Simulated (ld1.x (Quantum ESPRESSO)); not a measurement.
# Pseudopotential generation for niobium: TM, PBE

Aim: build the potential from the settings below, then test how well it stands in for the atom: other configurations, scattering, ghost states and the plane-wave cutoff that it needs.

Method: ld1.x (Quantum ESPRESSO) 7.5, PBE, scalar-relativistic.

**1. Settings**

The settings as typed:

```
element                 : niobium (Nb, Z = 41)
type                    : norm-conserving Troullier–Martins (Kleinman–Bylander form)
frozen core             : [Kr]
valence charge          : 5
reference configuration : 4d4 5s1 5p0
partial waves           : 5s (bound): rc 2.30 bohr; 5p (bound, empty): rc 3.20 bohr; 4d (bound): rc 2.60 bohr
local potential         : the d channel
core correction         : a·sin(br)/r model core inside 2.15 bohr
```

An earlier all-electron run gives the scale for the radii.

All-electron outer shells of the reference configuration (PBE, scalar-relativistic, ld1.x):

```
shell  level (eV)  outermost node (bohr)  outermost maximum (bohr)
   4s      -58.39                   0.53                      1.04
   4p      -34.52                   0.54                      1.12
   5s       -3.98                   1.41                      3.08
   4d       -3.04                   0.55                      1.49
   5p       -1.11                   1.63                      4.26
```

**2. Generation**

Nb.in reads:

```
 &input
   title='Nb', zed=41., rel=1, dft='PBE', iswitch=3,
   config='[Kr] 4d4 5s1 5p0',
   nld=3, rlderiv=3.50, eminld=-2.0, emaxld=5.0, deld=0.02
 /
 &inputp
   pseudotype=2, tm=.true., lloc=2,
   nlcc=.true., rcore=2.15,
   file_pseudopw='Nb.UPF', file_wfcaegen='ae.wfc', file_wfcncgen='nc.wfc', file_beta='beta', file_chi='chi'
 /
3
5S  1  0   1.00   0.00  2.30  2.30  0.0
5P  2  1   0.00   0.00  3.20  3.20  0.0
4D  3  2   4.00   0.00  2.60  2.60  0.0
 &test
   configts(1)='4d4 5s1 5p0'
 /
```

Run with:

```bash
$ ld1.x < Nb.in > Nb.out
```

What the program wrote to Nb.out (without the banner and most projector matrices):

```text
     Program LD1 v.7.5
     --------------------------- All-electron run ----------------------------

     Nb
     scalar relativistic calculation

     atomic number is 41.00
     dft =PBE   lsd =0 sic =0 latt =0  beta=0.20 tr2=1.0E-14
     Exchange-correlation= PBE
                           (   1   4   3   4   0   0   0)
     mesh =1227 r(mesh) = 100.62774 a.u. xmin = -7.00 dx = 0.01250
     1 Ry =  13.60569312 eV, c = 137.03599908

     n l     nl                  e(Ry)          e(Ha)          e(eV)
     1 0     1S 1( 2.00)     -1382.4059      -691.2029    -18808.5898
     2 0     2S 1( 2.00)      -193.3636       -96.6818     -2630.8458
     2 1     2P 1( 6.00)      -172.6539       -86.3269     -2349.0758
     3 0     3S 1( 2.00)       -32.2625       -16.1312      -438.9531
     3 1     3P 1( 6.00)       -25.4924       -12.7462      -346.8419
     4 0     4S 1( 2.00)        -4.2918        -2.1459       -58.3934
     4 1     4P 1( 6.00)        -2.5372        -1.2686       -34.5207
     3 2     3D 1(10.00)       -14.4271        -7.2136      -196.2913
     4 2     4D 1( 4.00)        -0.2234        -0.1117        -3.0401
     5 0     5S 1( 1.00)        -0.2927        -0.1463        -3.9817
     5 1     5P 1( 0.00)        -0.0816        -0.0408        -1.1108

     final scf error:  2.6E-15 reached in  33 iterations

     Etot =   -7639.229153 Ry,   -3819.614576 Ha, -103937.007546 eV

     Ekin =    7865.606760 Ry,    3932.803380 Ha,  107017.031802 eV
     Encl =  -18404.451792 Ry,   -9202.225896 Ha, -250405.323176 eV
     Eh   =    3136.952470 Ry,    1568.476235 Ha,   42680.412646 eV
     Exc  =    -237.336591 Ry,    -118.668295 Ha,   -3229.128818 eV

     normalization and overlap integrals

     s(1S/1S) =  1.000000  <r> =   0.0361  <r2> =    0.0018  r(max) =   0.0235
     s(2S/2S) =  1.000000  <r> =   0.1580  <r2> =    0.0294  r(max) =   0.1335
     s(2P/2P) =  1.000000  <r> =   0.1377  <r2> =    0.0232  r(max) =   0.1066
     s(3S/3S) =  1.000000  <r> =   0.4432  <r2> =    0.2251  r(max) =   0.3961
     s(3P/3P) =  1.000000  <r> =   0.4458  <r2> =    0.2314  r(max) =   0.3912
     s(4S/4S) =  1.000000  <r> =   1.1592  <r2> =    1.5246  r(max) =   1.0371
     s(4P/4P) =  1.000000  <r> =   1.3033  <r2> =    1.9519  r(max) =   1.1179
     s(3D/3D) =  1.000000  <r> =   0.4330  <r2> =    0.2261  r(max) =   0.3325
     s(4D/4D) =  1.000000  <r> =   2.2153  <r2> =    6.2771  r(max) =   1.4902
     s(5S/5S) =  1.000000  <r> =   3.7295  <r2> =   16.0135  r(max) =   3.0769
     s(5P/5P) =  1.000000  <r> =   5.4740  <r2> =   35.3447  r(max) =   4.2585

     ------------------------ End of All-electron run ------------------------

     --------------------- Generating NC pseudopotential ---------------------

      Generating local pot.: lloc=2, matching radius rcloc =   2.6000

      Computing core charge for nlcc:

       r > 2.17 : true rho core
       r < 2.17 : rho core = a sin(br)/r    a=   1.24  b=   1.27

      Integrated core pseudo-charge :   2.61

      Wfc   5S  rcut= 2.308  Using Troullier-Martins method

      Wfc   5P  rcut= 3.194  Using Troullier-Martins method

     ------------------- End of pseudopotential generation -------------------

     [... the all-electron block is printed once more ...]


     Computing logarithmic derivative in   3.50853
     Computing logarithmic derivative in   3.50853
     Computing the partial wave expansion
     R is outside the sphere for l=    0 j= 0.00
     R is outside the sphere for l=    1 j= 0.00
       no projector for channel:   2

     ---------------------- Testing the pseudopotential ----------------------

     Nb
     scalar relativistic calculation

     atomic number is 41.00   valence charge is  5.00
     dft =PBE   lsd =0 sic =0 latt =0  beta=0.20 tr2=1.0E-14
     mesh =1227 r(mesh) = 100.62774 xmin = -7.00 dx = 0.01250

     n l     nl             e AE (Ry)        e PS (Ry)    De AE-PS (Ry)
     3 2     4D   1( 4.00)       -0.22345       -0.22345        0.00000
     1 0     5S   1( 1.00)       -0.29265       -0.29265       -0.00000
     2 1     5P   1( 0.00)       -0.08164       -0.08164       -0.00000

     eps = 2.7E-15  iter = 12

     Etot =   -7639.229153 Ry,   -3819.614576 Ha, -103937.007546 eV
     Etotps =   -11.599180 Ry,      -5.799590 Ha,    -157.814888 eV

     Ekin =      11.676964 Ry,       5.838482 Ha,     158.873185 eV
     Encl =     -27.627531 Ry,     -13.813765 Ha,    -375.891706 eV
     Ehrt =       9.155889 Ry,       4.577945 Ha,     124.572219 eV
     Ecxc =      -5.159563 Ry,      -2.579782 Ha,     -70.199434 eV
     (Ecc =      -1.716417 Ry,      -0.858209 Ha,     -23.353049 eV)
     Epseu=       0.355061 Ry,       0.177530 Ha,       4.830849 eV

     ---------------------- End of pseudopotential test ----------------------
```

Run time: 2.7 s. Hardware: 1 thread of Intel Xeon Platinum 8375C at 2.90GHz, shared host. This counts the later configuration tests of the new file too.

Partial waves on a coarse radial grid (AE all-electron, PS pseudo):

```tsv
r (bohr)	4d AE	4d PS
0.160	-0.2189	0.0047
0.320	-0.2999	0.0355
0.480	-0.1147	0.1084
0.640	0.1366	0.2232
0.800	0.3558	0.3631
0.960	0.5166	0.5020
1.120	0.6194	0.6151
1.280	0.6748	0.6876
1.440	0.6957	0.7184
1.600	0.6931	0.7157
1.760	0.6756	0.6919
1.920	0.6489	0.6578
2.080	0.6173	0.6207
2.240	0.5833	0.5841
2.400	0.5487	0.5488
2.560	0.5145	0.5145
2.720	0.4814	0.4814
2.880	0.4497	0.4497
3.040	0.4195	0.4195
3.200	0.3910	0.3910
3.360	0.3641	0.3641
3.520	0.3387	0.3387
3.680	0.3150	0.3150
3.840	0.2926	0.2926
4.000	0.2718	0.2718
4.160	0.2522	0.2522
```

**3. Transferability test**

Nb.test.in reads:

```
 &input
   title='Nb', zed=41., rel=1, dft='PBE', iswitch=2,
   config='[Kr] 4d4 5s1 5p0'
 /
 &test
   file_pseudo='Nb.UPF', nconf=8,
   configts(1)='4d4 5s1 5p0',
   configts(2)='4d4 5s0 5p0',
   configts(3)='4d3 5s0 5p0',
   configts(4)='4d2 5s0 5p0',
   configts(5)='4d5 5s0 5p0',
   configts(6)='4d4 5s0 5p1',
   configts(7)='4d1 5s0 5p0',
   configts(8)='4d3 5s1 5p1'
 /
```

Run with:

```bash
$ ld1.x < Nb.test.in > Nb.test.out
```

Nb.test.out, the pseudopotential blocks, each with the warnings that came before it:

```text
     ---------------------- Testing the pseudopotential ----------------------

     Nb
     scalar relativistic calculation

     atomic number is 41.00   valence charge is  5.00
     dft =PBE   lsd =0 sic =0 latt =0  beta=0.20 tr2=1.0E-14
     mesh =1227 r(mesh) = 100.62774 xmin = -7.00 dx = 0.01250

     n l     nl             e AE (Ry)        e PS (Ry)    De AE-PS (Ry)
     3 2     4D   1( 4.00)       -0.22345       -0.22345        0.00000
     1 0     5S   1( 1.00)       -0.29265       -0.29265       -0.00000
     2 1     5P   1( 0.00)       -0.08164       -0.08164       -0.00000

     eps = 2.7E-15  iter = 12

     Etot =   -7639.229153 Ry,   -3819.614576 Ha, -103937.007546 eV
     Etotps =   -11.599180 Ry,      -5.799590 Ha,    -157.814888 eV

     Ekin =      11.676964 Ry,       5.838482 Ha,     158.873185 eV
     Encl =     -27.627531 Ry,     -13.813765 Ha,    -375.891706 eV
     Ehrt =       9.155889 Ry,       4.577945 Ha,     124.572219 eV
     Ecxc =      -5.159563 Ry,      -2.579782 Ha,     -70.199434 eV
     (Ecc =      -1.716417 Ry,      -0.858209 Ha,     -23.353049 eV)
     Epseu=       0.355061 Ry,       0.177530 Ha,       4.830849 eV

     ---------------------- End of pseudopotential test ----------------------

     Warning: n=2, l=1 expected 0 nodes, found 1
     ---------------------- Testing the pseudopotential ----------------------

     Nb
     [...]
     n l     nl             e AE (Ry)        e PS (Ry)    De AE-PS (Ry)
     3 2     4D   1( 4.00)       -0.68415       -0.68384       -0.00032
     1 0     5S   1( 0.00)       -0.69244       -0.69303        0.00060
     2 1     5P   1( 0.00)       -0.42277       -0.48038        0.05760  !

     eps = 5.4E-17  iter = 12

     Etot =   -7638.741336 Ry,   -3819.370668 Ha, -103930.370459 eV
     Etotps =   -11.110994 Ry,      -5.555497 Ha,    -151.172780 eV
     dEtot_ae =       0.487817 Ry
     dEtot_ps =       0.488186 Ry,   Delta E=      -0.000369 Ry

     [...]
     ---------------------- End of pseudopotential test ----------------------

     ---------------------- Testing the pseudopotential ----------------------

     Nb
     [...]
     n l     nl             e AE (Ry)        e PS (Ry)    De AE-PS (Ry)
     3 2     4D   1( 3.00)       -1.40379       -1.41674        0.01294  !
     1 0     5S   1( 0.00)       -1.24362       -1.24774        0.00411
     2 1     5P   1( 0.00)       -0.89815       -0.89815        0.00000

     eps = 7.0E-16  iter =  9

     Etot =   -7637.709395 Ry,   -3818.854697 Ha, -103916.330190 eV
     Etotps =   -10.073899 Ry,      -5.036950 Ha,    -137.062380 eV
     dEtot_ae =       1.519758 Ry
     dEtot_ps =       1.525281 Ry,   Delta E=      -0.005524 Ry

     [...]
     ---------------------- End of pseudopotential test ----------------------

     ---------------------- Testing the pseudopotential ----------------------

     Nb
     [...]
     n l     nl             e AE (Ry)        e PS (Ry)    De AE-PS (Ry)
     3 2     4D   1( 2.00)       -2.24874       -2.28455        0.03580  !
     1 0     5S   1( 0.00)       -1.87832       -1.89161        0.01329  !
     2 1     5P   1( 0.00)       -1.46106       -1.46106        0.00000

     eps = 2.7E-15  iter =  9

     Etot =   -7635.892190 Ry,   -3817.946095 Ha, -103891.605858 eV
     Etotps =    -8.232688 Ry,      -4.116344 Ha,    -112.011420 eV
     dEtot_ae =       3.336963 Ry
     dEtot_ps =       3.366493 Ry,   Delta E=      -0.029530 Ry

     [...]
     ---------------------- End of pseudopotential test ----------------------

     ---------------------- Testing the pseudopotential ----------------------

     Nb
     [...]
     n l     nl             e AE (Ry)        e PS (Ry)    De AE-PS (Ry)
     3 2     4D   1( 5.00)       -0.14045       -0.13953       -0.00092
     1 0     5S   1( 0.00)       -0.25480       -0.25670        0.00190
     2 1     5P   1( 0.00)       -0.06511       -0.06686        0.00175

     eps = 5.5E-15  iter = 15

     Etot =   -7639.135845 Ry,   -3819.567922 Ha, -103935.738028 eV
     Etotps =   -11.504073 Ry,      -5.752037 Ha,    -156.520893 eV
     dEtot_ae =       0.093308 Ry
     dEtot_ps =       0.095107 Ry,   Delta E=      -0.001799 Ry

     [...]
     ---------------------- End of pseudopotential test ----------------------

     ---------------------- Testing the pseudopotential ----------------------

     Nb
     [...]
     n l     nl             e AE (Ry)        e PS (Ry)    De AE-PS (Ry)
     3 2     4D   1( 4.00)       -0.30687       -0.30834        0.00147
     1 0     5S   1( 0.00)       -0.35182       -0.35190        0.00008
     2 1     5P   1( 1.00)       -0.12887       -0.12883       -0.00004

     eps = 5.6E-15  iter = 21

     Etot =   -7639.012213 Ry,   -3819.506106 Ha, -103934.055931 eV
     Etotps =   -11.382183 Ry,      -5.691091 Ha,    -154.862487 eV
     dEtot_ae =       0.216940 Ry
     dEtot_ps =       0.216997 Ry,   Delta E=      -0.000058 Ry

     [...]
     ---------------------- End of pseudopotential test ----------------------

     Warning: n=1, l=0 expected 0 nodes, found 1
     ---------------------- Testing the pseudopotential ----------------------

     Nb
     [...]
     n l     nl             e AE (Ry)        e PS (Ry)    De AE-PS (Ry)
     3 2     4D   1( 1.00)       -3.19116       -3.24785        0.05669  !
     1 0     5S   1( 0.00)       -2.57904       -2.64863        0.06959  !
     2 1     5P   1( 0.00)       -2.09353       -2.09353        0.00000

     eps = 1.6E-17  iter =  7

     Etot =   -7633.179652 Ry,   -3816.589826 Ha, -103854.699896 eV
     Etotps =    -5.473025 Ry,      -2.736512 Ha,     -74.464295 eV
     dEtot_ae =       6.049501 Ry
     dEtot_ps =       6.126156 Ry,   Delta E=      -0.076655 Ry

     [...]
     ---------------------- End of pseudopotential test ----------------------

     BEWARE! Errors in PS-KS equations
     ---------------------- Testing the pseudopotential ----------------------

     Nb
     [...]
     n l     nl             e AE (Ry)        e PS (Ry)    De AE-PS (Ry)
     3 2     4D   1( 3.00)       -0.42590       -0.84615        0.42025  !
     1 0     5S   1( 1.00)       -0.40176       -0.77257        0.37081  !
     2 1     5P   1( 1.00)       -0.15257       -0.15257        0.00000

     eps = 9.8E-15  iter = 18

     Etot =   -7639.024018 Ry,   -3819.512009 Ha, -103934.216552 eV
     Etotps =   -11.232909 Ry,      -5.616455 Ha,    -152.831513 eV
     dEtot_ae =       0.205134 Ry
     dEtot_ps =       0.366271 Ry,   Delta E=      -0.161137 Ry

     [...]
     ---------------------- End of pseudopotential test ----------------------
```

1 test gave no usable energy difference (4d3 5s1 5p1).

The tests as a table, with energies relative to 4d4 5s1 5p0. A star marks tests that logged a warning.

```csv
valence configuration,charge,ΔE all-electron (eV),error AE − PS (meV)
4d4 5s0 5p0 *,+1,6.637,-5.0
4d3 5s0 5p0,+2,20.677,-75
4d2 5s0 5p0,+3,45.402,-402
4d5 5s0 5p0,0,1.270,-24
4d4 5s0 5p1,0,2.952,-0.8
4d1 5s0 5p0 *,+4,82.308,-1043
```

**4. Scattering by logarithmic derivatives**

Taken from the files of the generation run. The phase is arctan(r·u′/u) with u = r·R, unwrapped, with energies in Ry. A pole is an energy at which the radial function vanishes at the test radius. The pseudo phase is shifted by a multiple of π to meet the all-electron one at the reference energy. Levels narrower than the energy grid can be missing from the poles. The last column is the largest difference on the grid between −1 and +1 Ry.

| channel | radius (bohr) | reference (Ry) | poles AE | poles PS | window around the reference with phases within 0.05 rad (Ry) | largest difference near zero (rad) |
| --- | --- | --- | --- | --- | --- | --- |
| s | 3.51 | -0.29 | 0.72 | 0.71, 4.08 | below 1.8 | 0.005 |
| p | 3.51 | -0.08 | 1.49 | -0.48, 1.53 | -0.4 to 2.9 | 3.121 |
| d | 3.51 | -0.22 | -0.04, 3.03 | -0.04, 3.20 | below 0.9 | 0.036 |

Phases (rad) along the scan:

```tsv
E (Ry)	p AE	p PS	s AE	s PS
-2.00	1.359	4.490	1.329	1.331
-1.52	1.318	4.450	1.272	1.272
-1.04	1.251	4.379	1.146	1.146
-0.56	1.104	4.172	0.641	0.641
-0.08	0.544	0.544	-1.080	-1.080
0.40	-1.001	-0.982	-1.477	-1.478
0.88	-1.413	-1.402	-1.604	-1.609
1.36	-1.546	-1.539	-1.691	-1.705
1.84	-1.626	-1.623	-1.795	-1.845
2.32	-1.700	-1.704	-2.012	-2.369
2.80	-1.805	-1.836	-3.013	-4.212
3.28	-2.066	-2.328	-4.255	-4.556
3.76	-3.409	-4.137	-4.507	-4.665
4.24	-4.347	-4.509	-4.602	-4.734
4.72	-4.537	-4.616	-4.655	-4.803
```

**5. Cutoff and ghost test in a Bessel basis**

This step uses the generator's waves and projectors in a separate script. Basis: spherical Bessel functions vanishing at 20 bohr, q² up to the cutoff; potential fixed at the reference.

All-electron valence levels (Ry): 5s -0.2927, 5p -0.0816, 4d -0.2235. The lowest levels of each channel (Ry) by cutoff; the last column sums, over occupied levels, occupation times the distance from the level at 400 Ry. A positive value at high cutoff is not a bound level.

```tsv
cutoff (Ry)	s #1	s #2	p #1	p #2	d #1	f #1	Σ f·Δε (mRy)
8	-1.3769	-0.2717	-0.0815	0.0483	-0.0164	0.1018	849.3
10	-1.9539	-0.2851	-0.0815	0.0479	-0.0613	0.1018	656.2
12	-2.3191	-0.2899	-0.1127	-0.0815	-0.1132	0.1018	443.8
15	-2.5090	-0.2913	-0.3503	-0.0816	-0.1587	0.1018	260.2
18	-2.6016	-0.2915	-0.4272	-0.0816	-0.2018	0.1018	87.7
25	-2.6118	-0.2921	-0.4908	-0.0816	-0.2209	0.1018	10.7
30	-2.6122	-0.2924	-0.4958	-0.0816	-0.2232	0.1018	1.2
35	-2.6126	-0.2924	-0.4961	-0.0816	-0.2234	0.1018	0.4
40	-2.6126	-0.2925	-0.4962	-0.0816	-0.2234	0.1018	0.4
45	-2.6126	-0.2926	-0.4965	-0.0816	-0.2234	0.1018	0.2
400	-2.6132	-0.2927	-0.4967	-0.0816	-0.2235	0.1018	0.0
```

The sum stays within 10 mRy from 30 Ry and within 1 mRy from 35 Ry. The sum leaves out empty levels, which can need more. Ghost test: ghost states, bound below the all-electron valence or empty levels of the same l: s at -35.6 eV, p at -6.8 eV.

**6. Outcome**

```
                                                quantity                                                                         value
               cutoffs for 10 and 1 mRy, occupied levels                                                               30 Ry and 35 Ry
                                            bound ghosts                                                 s at -35.55 eV, p at -6.76 eV
                            largest test error (AE − PS)  -1043 meV, for 4d1 5s0 5p0 (one of 3 tests with a warning) (1 test unsolved)
largest phase difference near zero energy, channels read                                                                     3.121 rad
```

A bound ghost (s, p) makes it unfit for use: electrons can fall into a state that the atom doesn't have. The worst unpolarised test, 4d1 5s0 5p0, is off by 1043 meV on 82.3 eV; by total energies transferability rates as poor. That test lies far up in energy; among those under 40 eV, nearer to bonding, the largest error is 75 meV. Of the tests 1 gave no usable energy difference, which is a warning in itself. It counts as soft on the atom at that tolerance, with 30 Ry needed at the looser tolerance. The slowest occupied level is 4d: taken alone it needs 30 Ry to come within 1 mRy, against 21 Ry for 5s. Of the channels read, p scatters worst near zero energy, by up to 3.12 rad. A step near π is an extra or missing state, not a misfit of shape. The pseudo curves have a pole with no partner nearby in the atom's: p at -0.48 Ry.
